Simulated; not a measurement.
**Sc2Mo: a trial structure relaxed**

Aim: relax a trial structure of Sc2Mo and see where it ends.

Computed with an electronic-structure code (DFT PBE, scalar-relativistic, plane waves, PAW, unless a step's input says otherwise).

### Step 1. The starting structure

The structure is tetragonal, space group P4/mmm (No. 123). Conventional cell: a = 2.941 Å, b = 2.941 Å, c = 5.619 Å, α = 90.00°, β = 90.00°, γ = 90.00°. Around Sc (site symmetry 4mm) lie 4 Mo at 2.57 Å and 6 Sc at 2.58 to 3.03 Å. Mo (site symmetry 4/mmm) is surrounded by 8 Sc at 2.57 Å and 4 Mo at 2.94 Å.

As a file:

```cif
data_structure
_symmetry_space_group_name_H-M 'P 1'
_symmetry_Int_Tables_number 1
_cell_length_a 2.9411
_cell_length_b 2.9411
_cell_length_c 5.6192
_cell_angle_alpha 90.000
_cell_angle_beta 90.000
_cell_angle_gamma 90.000
_cell_volume 48.61
loop_
_atom_site_label
_atom_site_type_symbol
_atom_site_fract_x
_atom_site_fract_y
_atom_site_fract_z
_atom_site_occupancy
Sc1 Sc 0.50000 0.50000 0.27000 1
Sc2 Sc 0.50000 0.50000 0.73000 1
Mo1 Mo 0.00000 0.00000 0.00000 1
```

The cell is invented: species swapped into a database cell of FeSi2 (P4/mmm, No. 123), with Mo on the Fe sites and Sc on the Si sites. Its size is a rough estimate.

### Step 2. Probe: one point on a coarse mesh

The input, input.yaml:

```yaml
crystal:
  lattice:
    - [2.94111341, 0.0, 0.0]
    - [0.0, 2.94111341, 0.0]
    - [0.0, 0.0, 5.61923578]
  atoms:
    - { symbol: Sc, position: [0.5, 0.5, 0.27000001] }
    - { symbol: Sc, position: [0.5, 0.5, 0.72999999] }
    - { symbol: Mo, position: [0.0, 0.0, 0.0] }
basis:
  ecutwfc: 420
kpoints:
  mp_grid: { grid: [6, 6, 4] }
hamiltonian:
  xc: pbe
scf:
  occupations: { method: gaussian, width: 0.1 }
  lower_state_search: "off"
output:
  forces: true
  stress: true
  eigenvalues: true
```

Started as:

```sh
$ dft run input.yaml --threads 1 --pin off --max-ram 2560MiB --backend cpu --events-out ev --progress --plain --runs-dir out
```

What it wrote, shortened:

```text
[...]
SCF converged after 7 iterations
Free energy (F): -9224.652340 eV
[...]
E sigma→0 (E₀):  -9224.646133 eV
Entropy (-TS):   -0.012415 eV (-4.138 meV/atom)
Fermi energy:    16.529601 eV
[...]
--- Forces (eV/Å), atoms counted from 1 ---
  atom   1  Sc     0.00000000     0.00000000     0.66130381
  atom   2  Sc     0.00000000     0.00000000    -0.66130381
  atom   3  Mo    -0.00000000     0.00000000     0.00000000
[...]
--- Stress (GPa, compression-positive) ---
       40.036695       0.000000       0.000000
        0.000000      40.036695       0.000000
        0.000000       0.000000      44.738420
  P = ⅓ Tr σ = 41.6039 GPa (416.039 kbar)
--- Band table (eV; the first three rows and the last of 30) ---
  k-point 0: bands = ["-43.1879", "-31.9163", "-31.7726", "-17.4938", "-17.1898", "-17.1898", "-11.2938", "-10.2618", "-10.2618", "-10.2162", "-10.2162", "-10.1522", "10.9772", "12.6268", "12.6743", "15.3849", "16.9590", "16.9768", "17.1257", "17.1257", "18.0094", "18.5655"]
[...]
```

Run time: 4.1 s. Hardware: 1 thread of AMD EPYC (Zen 3), shared host; peak memory 0.36 GiB.

The probe gives pressure 41.6 GPa, largest force 0.66 eV/Å, gap on this mesh none (metal). A guess like this is first relaxed loosely on the coarse mesh.

### Step 3. Rough relaxation on the coarse mesh

input.yaml: that of step 2 with these lines changed.

```diff
@@ -22 +22,6 @@
   eigenvalues: true
+relax:
+  adjacent_minimum: "off"
+  f_tol: 0.04
+  max_steps: 70
+  cell: { stress_tol: 0.4 }
```

Started as:

```sh
$ dft run input.yaml --threads 1 --pin off --max-ram 2560MiB --backend cpu --events-out ev --progress --plain --runs-dir out
```

What it wrote:

```text
Warning: RAYON_NUM_THREADS=1 ignored (pool sized by the plan → 1); use --threads N
Engine: dft, x86_64-unknown-linux-gnu
Pseudopotentials: kind: paw
Pseudopotential: Sc, paw, valence charge 11, recommended cutoff 420 eV (normal), Sc.paw
Pseudopotential: Mo, paw, valence charge 14, recommended cutoff 420 eV (normal), Mo.paw
Functional definition: PBE
  parameter kappa = 0.804
  parameter beta = 0.06672455060314922
  exchange = pbe_x(kappa = kappa, mu = beta*pi^2/3)
  correlation = pbe_c(beta = beta)
Crystal: 3 atoms, lattice volume = 48.607 Å³
Basis set: ecut = 420 eV, 935 PW (Γ), exchange–correlation on 40×40×80 points (8 copies of the dense FFT grid, shifted against one another)
Bands: 22, of which v1, the nominal top of the filled ones, is band 18 counted from 1 (17 counted from 0)
Symmetry: 16 space group operations
Space group: P4/mmm (ITA 123), of the structure as read, at distance tolerance 3.6e-5 Å
k-points: 30 of 144
Non-local potential: Sc, projectors of the file, l = 0: 3, l = 1: 2, l = 2: 3, l = 3: 1
Non-local potential: Mo, projectors of the file, l = 0: 3, l = 1: 2, l = 2: 2, l = 3: 1
PAW form: soft (Blöchl's): semilocal exchange-correlation on the pseudo side does not see the compensation charge
PAW one-centre angular grid: Sc, 590 points (default); XC on 64 Gauss nodes
PAW one-centre angular grid: Mo, 590 points (default); XC on 64 Gauss nodes
Initial density: superposition of atomic densities (neutral atoms: chi_scale 0, normalization atom), corrected by the library's trained network
Initial wavefunctions: pseudopotential atomic-orbital guess
Functional: x = pbe(κ = 0.804, μ = 0.2195149727645171), c = pbe(β = 0.06672455060314922)
SCF iter   1: F=—  HF=-9224.666722 eV  |F-HF|=—  |Δ(HF+E_count)|=         —  Δρ=9.48e-3  dr2=1.33e-1  ethr=1.77e-3  ⟨swp⟩=4.1  Hψ=2460  notcnv=0
preconditioner: auto → Kerker (q_TF=auto, 2.595 Å⁻¹)  [metal: Δε(μ)=0.073 eV  Ē_g=3.358 eV  σ=0.100 eV  W_gap=0.40  n_scr=16 (ndim 8)  ℏωp=18.5 eV  f_vac=0.000  D(μ)=2.30/eV (n_scr^D=16)]
SCF iter   2: F=—  HF=-9224.655728 eV  |F-HF|=—  |Δ(HF+E_count)|=   1.10e-2  Δρ=4.83e-3  dr2=1.45e-2  ethr=3.68e-4  ⟨swp⟩=1.2  Hψ=905  notcnv=0
SCF iter   3: F=—  HF=-9224.653702 eV  |F-HF|=—  |Δ(HF+E_count)|=   2.03e-3  Δρ=2.60e-3  dr2=8.42e-3  ethr=4.02e-5  ⟨swp⟩=2.0  Hψ=805  notcnv=0
SCF iter   4: F=—  HF=-9224.652379 eV  |F-HF|=—  |Δ(HF+E_count)|=   1.32e-3  Δρ=4.87e-4  dr2=1.41e-4  ethr=2.34e-5  ⟨swp⟩=2.0  Hψ=782  notcnv=0
SCF iter   5: F=—  HF=-9224.652362 eV  |F-HF|=—  |Δ(HF+E_count)|=   1.69e-5  Δρ=1.45e-4  dr2=1.39e-5  ethr=3.91e-7  ⟨swp⟩=2.0  Hψ=815  notcnv=0
SCF iter   6: F=—  HF=-9224.652340 eV  |F-HF|=—  |Δ(HF+E_count)|=   2.18e-5  Δρ=3.50e-5  dr2=1.06e-6  ethr=3.85e-8  ⟨swp⟩=2.0  Hψ=812  notcnv=0
SCF iter   7: F=-9224.652340 eV  HF=-9224.652340 eV  |F-HF|=2.13e-8  |Δ(HF+E_count)|=   1.33e-9  Δρ=8.60e-6  dr2=4.76e-8  ethr=2.78e-10  ⟨swp⟩=3.4  Hψ=2416  notcnv=0
SCF 1 converged in 7 iterations: F = -9224.652340 eV  dr2 = 4.76e-8
relax step   1: F+E_penalty+E_count = -9224.65234019 eV  Δ(F+E_penalty+E_count) = +0.000e0 eV  max|allowed force component| = 6.613e-1 eV/Å  Δτ_max = 0.0000 Å  P = +41.604 GPa  Ω = 48.607 Å³  (7 SCF iters, dr2 threshold 1.00e-7 eV, accepted)
Crystal: 3 atoms, lattice volume = 55.827 Å³
Basis set: ecut = 420 eV, 1091 PW (Γ), exchange–correlation on 40×40×80 points (8 copies of the dense FFT grid, shifted against one another)
Initial density: handed on by an earlier stage of this run
Initial wavefunctions: those handed on with the density
iter 1 solved again at ethr=4.83e-4 eV; its pass at ethr=3.10e-3 eV (dr2=1.74e-1 eV) is discarded
SCF iter   1: F=—  HF=-9225.971365 eV  |F-HF|=—  |Δ(HF+E_count)|=         —  Δρ=1.27e-2  dr2=1.76e-1  ethr=4.83e-4  ⟨swp⟩=1.0  Hψ=3650  notcnv=0
preconditioner: auto → Kerker (q_TF=auto, 2.536 Å⁻¹)  [metal: Δε(μ)=0.044 eV  Ē_g=2.987 eV  σ=0.100 eV  W_gap=0.25  n_scr=16 (ndim 8)  ℏωp=17.2 eV  f_vac=0.000  D(μ)=3.57/eV (n_scr^D=38)]
SCF iter   2: F=—  HF=-9225.955462 eV  |F-HF|=—  |Δ(HF+E_count)|=   1.59e-2  Δρ=6.28e-3  dr2=6.28e-2  ethr=4.83e-4  ⟨swp⟩=2.0  Hψ=939  notcnv=0
SCF iter   3: F=—  HF=-9225.951946 eV  |F-HF|=—  |Δ(HF+E_count)|=   3.52e-3  Δρ=3.09e-3  dr2=1.20e-2  ethr=1.74e-4  ⟨swp⟩=1.7  Hψ=718  notcnv=0
SCF iter   4: F=—  HF=-9225.949781 eV  |F-HF|=—  |Δ(HF+E_count)|=   2.16e-3  Δρ=6.65e-4  dr2=1.08e-3  ethr=3.33e-5  ⟨swp⟩=2.0  Hψ=804  notcnv=0
SCF iter   5: F=—  HF=-9225.949677 eV  |F-HF|=—  |Δ(HF+E_count)|=   1.04e-4  Δρ=1.36e-4  dr2=1.11e-5  ethr=2.99e-6  ⟨swp⟩=2.0  Hψ=780  notcnv=0
SCF iter   6: F=—  HF=-9225.949963 eV  |F-HF|=—  |Δ(HF+E_count)|=   2.86e-4  Δρ=4.80e-5  dr2=1.64e-6  ethr=3.09e-8  ⟨swp⟩=2.2  Hψ=902  notcnv=0
SCF iter   7: F=-9225.949963 eV  HF=-9225.949963 eV  |F-HF|=5.28e-8  |Δ(HF+E_count)|=   1.37e-7  Δρ=1.46e-5  dr2=1.61e-7  ethr=8.33e-10  ⟨swp⟩=5.1  Hψ=2553  notcnv=0
SCF 2 converged in 7 iterations: F = -9225.949963 eV  dr2 = 1.61e-7
relax step   2: F+E_penalty+E_count = -9225.94996299 eV  Δ(F+E_penalty+E_count) = -1.298e0 eV  max|allowed force component| = 4.638e-1 eV/Å  Δτ_max = 0.0030 Å  P = +18.038 GPa  Ω = 55.827 Å³  energy of the carried Pulay correction = -2.009e-3 eV  (7 SCF iters, dr2 threshold 3.00e-7 eV, accepted)
Crystal: 3 atoms, lattice volume = 61.433 Å³
Basis set: ecut = 420 eV, 1221 PW (Γ), exchange–correlation on 40×40×80 points (8 copies of the dense FFT grid, shifted against one another)
iter 1 solved again at ethr=2.60e-3 eV; its pass at ethr=3.10e-3 eV (dr2=9.36e-1 eV) is discarded
SCF iter   1: F=—  HF=-9226.550211 eV  |F-HF|=—  |Δ(HF+E_count)|=         —  Δρ=2.10e-2  dr2=9.41e-1  ethr=2.60e-3  ⟨swp⟩=1.0  Hψ=3702  notcnv=0
preconditioner: auto → Kerker (q_TF=auto, 2.496 Å⁻¹)  [metal: Δε(μ)=0.047 eV  Ē_g=2.915 eV  σ=0.100 eV  W_gap=0.26  n_scr=16 (ndim 8)  ℏωp=16.4 eV  f_vac=0.000  D(μ)=3.43/eV (n_scr^D=38)]
SCF iter   2: F=—  HF=-9226.478974 eV  |F-HF|=—  |Δ(HF+E_count)|=   7.12e-2  Δρ=6.47e-3  dr2=8.94e-2  ethr=2.60e-3  ⟨swp⟩=1.8  Hψ=738  notcnv=0
SCF iter   3: F=—  HF=-9226.472029 eV  |F-HF|=—  |Δ(HF+E_count)|=   6.95e-3  Δρ=1.88e-3  dr2=2.18e-3  ethr=2.48e-4  ⟨swp⟩=1.9  Hψ=757  notcnv=0
SCF iter   4: F=—  HF=-9226.471958 eV  |F-HF|=—  |Δ(HF+E_count)|=   7.07e-5  Δρ=2.69e-4  dr2=5.99e-5  ethr=6.07e-6  ⟨swp⟩=2.5  Hψ=1133  notcnv=0
SCF iter   5: F=—  HF=-9226.472241 eV  |F-HF|=—  |Δ(HF+E_count)|=   2.83e-4  Δρ=7.83e-5  dr2=1.17e-5  ethr=1.66e-7  ⟨swp⟩=2.3  Hψ=887  notcnv=0
SCF iter   6: F=—  HF=-9226.472240 eV  |F-HF|=—  |Δ(HF+E_count)|=   1.40e-6  Δρ=2.11e-5  dr2=7.42e-7  ethr=3.26e-8  ⟨swp⟩=2.0  Hψ=728  notcnv=0
SCF iter   7: F=-9226.472240 eV  HF=-9226.472240 eV  |F-HF|=3.16e-9  |Δ(HF+E_count)|=   8.33e-8  Δρ=5.94e-6  dr2=2.65e-8  ethr=8.33e-10  ⟨swp⟩=4.4  Hψ=2120  notcnv=0
SCF 3 converged in 7 iterations: F = -9226.472240 eV  dr2 = 2.65e-8
relax step   3: F+E_penalty+E_count = -9226.47224001 eV  Δ(F+E_penalty+E_count) = -5.223e-1 eV  max|allowed force component| = 3.319e-1 eV/Å  Δτ_max = 0.0476 Å  P = +8.257 GPa  Ω = 61.433 Å³  energy of the carried Pulay correction = -3.292e-3 eV  (7 SCF iters, dr2 threshold 3.00e-7 eV, accepted)
[... 12 lines left out ...]
relax step   4: F+E_penalty+E_count = -9226.68632732 eV  Δ(F+E_penalty+E_count) = -2.141e-1 eV  max|allowed force component| = 2.025e-1 eV/Å  Δτ_max = 0.0444 Å  P = +2.602 GPa  Ω = 66.150 Å³  energy of the carried Pulay correction = -4.230e-3 eV  (7 SCF iters, dr2 threshold 3.00e-7 eV, accepted)
[... 12 lines left out ...]
relax step   5: F+E_penalty+E_count = -9226.73348043 eV  Δ(F+E_penalty+E_count) = -4.715e-2 eV  max|allowed force component| = 8.299e-2 eV/Å  Δτ_max = 0.0350 Å  P = +0.193 GPa  Ω = 68.983 Å³  energy of the carried Pulay correction = -4.741e-3 eV  (7 SCF iters, dr2 threshold 3.00e-7 eV, accepted)
[... 11 lines left out ...]
relax step   6: F+E_penalty+E_count = -9226.73530387 eV  Δ(F+E_penalty+E_count) = -1.823e-3 eV  max|allowed force component| = 7.071e-2 eV/Å  Δτ_max = 0.0210 Å  P = +0.291 GPa  Ω = 69.579 Å³  energy of the carried Pulay correction = -4.845e-3 eV  (6 SCF iters, dr2 threshold 3.00e-7 eV, accepted)
[... 10 lines left out ...]
relax step   7: F+E_penalty+E_count = -9226.73588997 eV  Δ(F+E_penalty+E_count) = -5.861e-4 eV  max|allowed force component| = 4.425e-3 eV/Å  Δτ_max = 0.0072 Å  P = -0.048 GPa  Ω = 69.612 Å³  energy of the carried Pulay correction = -4.850e-3 eV  (6 SCF iters, dr2 threshold 3.00e-7 eV, accepted)
[... 11 lines left out ...]
relax step   8: F+E_penalty+E_count = -9226.76349886 eV  Δ(F+E_penalty+E_count) = -2.761e-2 eV  max|allowed force component| = 5.799e-3 eV/Å  Δτ_max = 0.0000 Å  P = +0.703 GPa  Ω = 69.612 Å³  stress off target by 1.41e0 GPa  SCF on the basis re-selected at this cell (its energy is not comparable with the rows above)  (6 SCF iters)
[... 12 lines left out ...]
relax step   9: F+E_penalty+E_count = -9226.76861598 eV  Δ(F+E_penalty+E_count) = -5.117e-3 eV  max|allowed force component| = 7.200e-4 eV/Å  Δτ_max = 0.0103 Å  P = +0.147 GPa  Ω = 70.566 Å³  energy of the carried Pulay correction = -1.740e-4 eV  (6 SCF iters, dr2 threshold 3.00e-7 eV, accepted)
Basis set: ecut = 420 eV, 1399 PW (Γ), exchange–correlation on 48×48×96 points (8 copies of the dense FFT grid, shifted against one another)
iter 1 solved again at ethr=1.05e-7 eV; its pass at ethr=3.10e-3 eV (dr2=3.77e-5 eV) is discarded
SCF iter   1: F=—  HF=-9226.768762 eV  |F-HF|=—  |Δ(HF+E_count)|=         —  Δρ=6.30e-5  dr2=1.48e-7  ethr=1.05e-7  ⟨swp⟩=3.4  Hψ=4297  notcnv=0
preconditioner: auto → Kerker (q_TF=auto, 2.439 Å⁻¹)  [metal: Δε(μ)=0.043 eV  Ē_g=2.679 eV  σ=0.100 eV  W_gap=0.24  n_scr=16 (ndim 8)  ℏωp=15.3 eV  f_vac=0.000  D(μ)=3.72/eV (n_scr^D=38)]
SCF iter   2: F=—  HF=-9226.768795 eV  |F-HF|=—  |Δ(HF+E_count)|=   3.30e-5  Δρ=3.23e-5  dr2=4.27e-8  ethr=4.12e-10  ⟨swp⟩=2.0  Hψ=1101  notcnv=0
iter 3 did not close the SCF: its close was put off for the readings that it lacked (scf_convergence_deferred on its scf_iter line)
SCF iter   3: F=-9226.768799 eV  HF=-9226.768799 eV  |F-HF|=6.24e-10  |Δ(HF+E_count)|=   3.48e-6  Δρ=1.37e-6  dr2=1.53e-9  ethr=1.19e-10  ⟨swp⟩=2.4  Hψ=1201  notcnv=0
iter 4 did not close the SCF: its close was put off for the readings that it lacked (scf_convergence_deferred on its scf_iter line)
SCF iter   4: F=-9226.768799 eV  HF=-9226.768799 eV  |F-HF|=2.22e-10  |Δ(HF+E_count)|=  4.95e-10  Δρ=6.14e-7  dr2=3.89e-10  ethr=4.25e-12  ⟨swp⟩=1.1  Hψ=663  notcnv=0
iter 5 did not close the SCF: its close was put off for the readings that it lacked (scf_convergence_deferred on its scf_iter line)
SCF iter   5: F=-9226.768799 eV  HF=-9226.768799 eV  |F-HF|=3.64e-12  |Δ(HF+E_count)|=  2.44e-10  Δρ=1.41e-7  dr2=2.35e-11  ethr=1.08e-12  ⟨swp⟩=1.3  Hψ=668  notcnv=0
SCF iter   6: F=-9226.768799 eV  HF=-9226.768799 eV  |F-HF|=5.46e-12  |Δ(HF+E_count)|=  1.82e-12  Δρ=4.73e-8  dr2=4.92e-12  ethr=1.00e-12  ⟨swp⟩=1.4  Hψ=1455  notcnv=0
SCF 10 converged in 6 iterations: F = -9226.768799 eV  dr2 = 4.92e-12
relax step  10: F+E_penalty+E_count = -9226.76879896 eV  Δ(F+E_penalty+E_count) = -1.830e-4 eV  max|allowed force component| = 8.715e-4 eV/Å  Δτ_max = 0.0000 Å  P = +0.146 GPa  Ω = 70.566 Å³  stress off target by 3.33e-1 GPa  SCF on the basis re-selected at this cell (its energy is not comparable with the rows above)  (6 SCF iters)
basis re-selected at this cell: Δ(F+E_penalty+E_count) = -1.830e-4 eV, ΔP = -0.001 GPa vs the last step (what re-selecting the basis moved, of the pressure what is left beyond the Pulay correction that the steps carried, after the strain that the cell walked since its last selection, with what the two solves' SCF thresholds leave and, on support functions, any second-order correction that the steps lacked; it is no measure of the basis error at this ecutwfc). The dense FFT grid was sized anew with the basis: this SCF ran on 24×24×48 points, the steps before it on 24×24×45, so part of this shift can come from that change (see relax.cell in the input reference). This SCF's stress stands 3.33e-1 GPa from its target on what of the cell is left free (relax.cell.stress_tol is 4.00e-1 GPa) and its largest allowed force component is 8.72e-4 eV/Å (relax.f_tol is 4.00e-2 eV/Å): within both
SCF converged after 6 iterations
Free energy (F): -9226.768799 eV
Harris-Foulkes:  -9226.768799 eV  (|F-HF|=5.46e-12)
Internal energy: -9226.750190 eV  (E = F + TS)
E sigma→0 (E₀):  -9226.759495 eV
Entropy (-TS):   -0.018609 eV (-6.203 meV/atom)
Fermi energy:    10.596988 eV
--- Per-component energies (eV) ---
  E_band       = -488.778348
  E_kinetic    = 964.433519
  E_local      = -3622.842119  (includes V_loc(G=0)·N_el)
  E_nonlocal   = 312.530095
  E_hartree    = 1360.749383
  E_xc         = -391.533304
  E_vxc        = -486.508343  (∫ρ·V_xc dr)
  E_paw        = -5113.450152  (= ΣΔE_a)
  E_vpaw       = -377.890412  (= ΣTr[D̂ρ^β])
  E_aug_tail   = 0.000055  (compensation charges beyond the density's cutoff)
  E_ewald      = -2736.637667
  E_smearing   = -0.018609  (= −TS)
  E_closure    = 0.000000  (closes the sum)
  Σ components = -9226.768799   (vs F -9226.768799, Δ=0.00e0)
--- Forces (eV/Å), atoms counted from 1 ---
  atom   1  Sc    -0.00000000     0.00000000    -0.00087154
  atom   2  Sc    -0.00000000     0.00000000     0.00087154
  atom   3  Mo     0.00000000    -0.00000000     0.00000000
  max |Σ_I F_I| component: 1.08e-19 eV/Å
--- Stress (GPa, compression-positive) ---
        0.052030       0.000000       0.000000
        0.000000       0.052030       0.000000
        0.000000       0.000000       0.333156
  P = ⅓ Tr σ = 0.1457 GPa (1.457 kbar)
--- Band table (eV; the first three rows and the last of 30) ---
  k-point 0: bands = ["-49.3283", "-38.4642", "-38.4542", "-23.4830", "-23.3503", "-23.3503", "-17.2336", "-17.0536", "-16.9799", "-16.9799", "-16.9759", "-16.9759", "5.5528", "7.9639", "8.0968", "8.7697", "10.0311", "11.1041", "11.1041", "11.1638", "11.8082", "12.6515"]
  k-point 1: bands = ["-49.3283", "-38.4627", "-38.4557", "-23.4831", "-23.3503", "-23.3503", "-17.2116", "-17.0762", "-16.9825", "-16.9825", "-16.9733", "-16.9733", "5.7471", "7.6908", "8.1061", "8.3614", "10.5755", "11.0892", "11.0900", "11.0900", "11.8100", "12.7375"]
  k-point 2: bands = ["-49.3283", "-38.4597", "-38.4587", "-23.4831", "-23.3503", "-23.3503", "-17.1767", "-17.1116", "-16.9841", "-16.9841", "-16.9716", "-16.9716", "6.0466", "7.1825", "8.1156", "8.2759", "10.9099", "11.0210", "11.0766", "11.0766", "11.8119", "12.8172"]
  k-point 29: bands = ["-49.2966", "-38.4144", "-38.4093", "-23.5456", "-23.5456", "-23.4393", "-17.2045", "-17.2045", "-17.1723", "-17.1723", "-17.1291", "-17.0763", "8.1500", "8.8619", "9.1608", "9.1608", "10.2240", "11.2473", "11.2473", "12.1655", "12.1655", "12.7429"]
--- Relaxed structure (8 steps of the walk, 8 accepted, 2 SCFs on fresh bases) ---
  F+E_penalty+E_count = -9226.76879896 eV   max|allowed force component| = 8.715e-4 eV/Å   (the final SCF, on the basis selected at the relaxed cell)
  cell:  # Å, volume = 70.5662 Å³
    - [3.223840874681219, 3.0896416548850664e-33, 0.0]
    - [1.8479646318857302e-33, 3.223840874681219, 0.0]
    - [0.0, 0.0, 6.7896834257395176]
  atoms:
    - { symbol: Sc, position: [0.5, 0.5, 0.24258647735044742] }
    - { symbol: Sc, position: [0.5, 0.5, 0.7574135226495528] }
    - { symbol: Mo, position: [6.394826377387672e-36, -6.821148135880184e-37, 0.0] }
```

Run time: 46 s. Hardware: 1 thread of AMD EPYC (Zen 3), shared host; peak memory 0.4 GiB.

The steps of the relaxation:

| step | energy from step 1 (eV/cell) | largest force component (eV/Å) | pressure (GPa) | volume (Å³) |
| --- | --- | --- | --- | --- |
| 1 | 0.0000 | 0.6613 | 41.60 | 48.61 |
| 2 | -1.2976 | 0.4638 | 18.04 | 55.83 |
| 3 | -1.8199 | 0.3319 | 8.26 | 61.43 |
| 4 | -2.0340 | 0.2025 | 2.60 | 66.15 |
| 5 | -2.0811 | 0.0830 | 0.19 | 68.98 |
| 6 | -2.0830 | 0.0707 | 0.29 | 69.58 |
| 7 | -2.0835 | 0.0044 | -0.05 | 69.61 |
| 8 | -2.1112 | 0.0058 | 0.70 | 69.61 |
| 9 | -2.1163 | 0.0007 | 0.15 | 70.57 |
| 10 | -2.1165 | 0.0009 | 0.15 | 70.57 |

Step 1 is the start. Steps 8, 10 each repeat the geometry before them on a plane-wave basis chosen anew, so the energy can jump there without any move.

|  | before | after | change |
| --- | --- | --- | --- |
| a (Å) | 2.941 | 3.224 | +9.6 % |
| b (Å) | 2.941 | 3.224 | +9.6 % |
| c (Å) | 5.619 | 6.790 | +20.8 % |
| volume (Å³/atom) | 16.20 | 23.52 | +45.2 % |
| shortest distance (Å) | 2.574 | 2.812 | +9.2 % |
| space group (0.01 Å) | P4/mmm | P4/mmm | same |

Forces and stress were held to the start's 16 operations: a distortion of lower symmetry was not tested.

### Step 4. Spin check on a coarse mesh

The input, input.yaml:

```yaml
crystal:
  lattice:
    - [3.2238408747, 0.0, 0.0]
    - [0.0, 3.2238408747, 0.0]
    - [0.0, 0.0, 6.7896834257]
  atoms:
    - { symbol: Sc, position: [0.5, 0.5, 0.2425864774], spin: 1.0 }
    - { symbol: Sc, position: [0.5, 0.5, 0.7574135226], spin: 1.0 }
    - { symbol: Mo, position: [0.0, 0.0, 0.0], spin: 1.0 }
basis:
  ecutwfc: 420
kpoints:
  mp_grid: { grid: [6, 6, 4] }
hamiltonian:
  xc: pbe
scf:
  occupations: { method: gaussian, width: 0.1 }
  lower_state_search: "off"
output:
  forces: true
  stress: true
  eigenvalues: true
  populations: true
magnetization:
  spin_polarized: true
```

Started as:

```sh
$ dft run input.yaml --threads 1 --pin off --max-ram 2560MiB --backend cpu --events-out ev --progress --plain --runs-dir out
```

What it wrote, shortened:

```text
[...]
SCF converged after 18 iterations
Magnetization: -0.0000 μB (18.0000 up, 18.0000 down)
Absolute magnetization: 0.0000 μB (∫|ρ↑−ρ↓|, with the PAW one-centre terms)
Spin contamination: 0.0000 ħ² per cell (⟨S²⟩ above its minimum at these occupations)
Per-site moments (μB) at R_I (Å): [(-5.60323282753736e-7, 1.1601055761356625), (-5.603232827439933e-7, 1.1601055761356622), (1.4015855851026218e-6, 1.1601055761356622)]
Free energy (F): -9226.768799 eV
[...]
E sigma→0 (E₀):  -9226.759495 eV
Entropy (-TS):   -0.018609 eV (-6.203 meV/atom)
Fermi energy:    10.596988 eV
[...]
--- Forces (eV/Å), atoms counted from 1 ---
  atom   1  Sc    -0.00000000     0.00000000    -0.00087182
  atom   2  Sc    -0.00000000     0.00000000     0.00087182
  atom   3  Mo    -0.00000000     0.00000000     0.00000000
[...]
--- Stress (GPa, compression-positive) ---
        0.052034       0.000000       0.000000
        0.000000       0.052034       0.000000
        0.000000       0.000000       0.333144
  P = ⅓ Tr σ = 0.1457 GPa (1.457 kbar)
--- Band table (eV; the first three rows and the last of 60) ---
  k-point 0 ↑: bands = ["-49.3283", "-38.4642", "-38.4542", "-23.4830", "-23.3503", "-23.3503", "-17.2336", "-17.0536", "-16.9799", "-16.9799", "-16.9759", "-16.9759", "5.5528", "7.9639", "8.0968", "8.7697", "10.0311", "11.1041", "11.1041", "11.1638", "11.8082", "12.6515", "13.0307", "13.0307"]
[...]
--- Löwdin populations: 3 sites ---
  site symbol       q [e]    m [muB]
     0     Sc     10.6851    -0.0000
     1     Sc     10.6851    -0.0000
     2     Mo     14.4154     0.0000
  spilling = 0.005957 (of n_electrons = 36.000000)
```

It took 23 s on 1 thread of AMD EPYC (Zen 3), shared host; peak memory 0.42 GiB.

Per atom:

```tsv
atom	Löwdin electrons
Sc1	10.69
Sc2	10.69
Mo3	14.42
```

The Löwdin counts miss 0.21 of the 36 electrons, which the atomic orbitals do not span, so they are no charges.

The same cell is solved with trial moments on Mo and Sc. The largest site moment that stays is 0.00 μB and the cell's total 0.00 μB. The workflow keeps spin only above 0.25 μB on a site, so the next run goes without spin.

[end of part 1 of 2]
